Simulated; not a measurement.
# HSe (charge -1): active-space calculation, by script

A script is to give an active-space calculation; the system is HSe (charge -1).

Computed with an electronic-structure code through its Python package. The levels of theory stand in the script.

### Step 1. The system

Bond lengths: Se1–H2 1.536 Å.

No structure file is read: the coordinates are typed or built in the script.

### Step 2. The script

hse.py

```python
"""Active-space calculation on HSe(-)."""

import dft as az

BASIS_SET = "def2-SVP"
CHARGE = -1

geometry = (
    az.Crystal.molecule()
    .atom("Se", [0.7682, 0.0, 0.0])
    .atom("H", [-0.7682, 0.0, 0.0])
)

model = (
    geometry.calculation()
    .basis(gaussian=BASIS_SET)
    .charge(CHARGE)
    .correlation(active_electrons=2, active_orbitals=2)
)
for method in [None, "sc_nevpt2"]:
    r = (model if method is None else model.correlation(method)).run(threads=1).report
    space = r["configurations"]
    state = space["states"][0]
    print(method or "casscf", f"total {r['free_energy_ev'] / 27.211386246:.6f} Ha, active-space state {state['energy']['hartree']:.6f} Ha, mean field {r['reference_energy_ev'] / 27.211386246:.6f} Ha")
    print("  determinants", state["n_determinants"], " natural occupations", [round(n, 3) for n in space["natural_occupations"]])
```

### Step 3. The input behind the calls

The package turns the script's settings into the engine's input (first run):

```yaml
crystal:
  periodic: [false, false, false]
  atoms:
    - { symbol: Se, position_ang: [0.7682, 0.0, 0.0] }
    - { symbol: H, position_ang: [-0.7682, 0.0, 0.0] }
basis:
  gaussian:
    orbitals: def2-SVP
total_charge: -1.0
correlation:
  active_space:
    window:
      electrons: 2
      orbitals: 2
```

### Step 4. Running it

On the command line:

```bash
$ python hse.py
```

The program printed:

```text
casscf total -2400.150776 Ha, active-space state -2400.150776 Ha, mean field -2400.133449 Ha
  determinants 4  natural occupations [1.967, 0.033]
sc_nevpt2 total -2400.374782 Ha, active-space state -2400.150773 Ha, mean field -2400.133449 Ha
  determinants 4  natural occupations [1.967, 0.033]
```

Run time: 1.9 s. Hardware: 1 thread of Arm Neoverse V1, shared host; peak memory 0.14 GiB.

### Step 5. What changed from run to run

The engine's inputs for the other runs:

Run 2, against run 1:

```diff
@@ -10,0 +11 @@
+  method: sc_nevpt2
```

### Step 6. The engine's runs

One row for each of the 2 runs:

```tsv
run	method	energy (eV)	SCF cycles	CPU time (s)
1	not set	-65311.4298	12	0.7
2	sc_nevpt2	-65317.5253	13	0.78
```

### Step 7. What came out

| quantity | value |
| --- | --- |
| natural occupations | 1.967, 0.033 |
| runs compared | 2 |

In words: The natural occupations stay near whole numbers, so one determinant describes the state well. Both runs converged, in 12 to 13 cycles. Reading the output:
- The geometry is a force-field or estimated start, not a minimum of this method, and the basis set is short of its limit. The active space starts as a window about the frontier orbitals and is then optimised, not chosen by chemistry.
- Anions want diffuse functions, which this basis lacks.
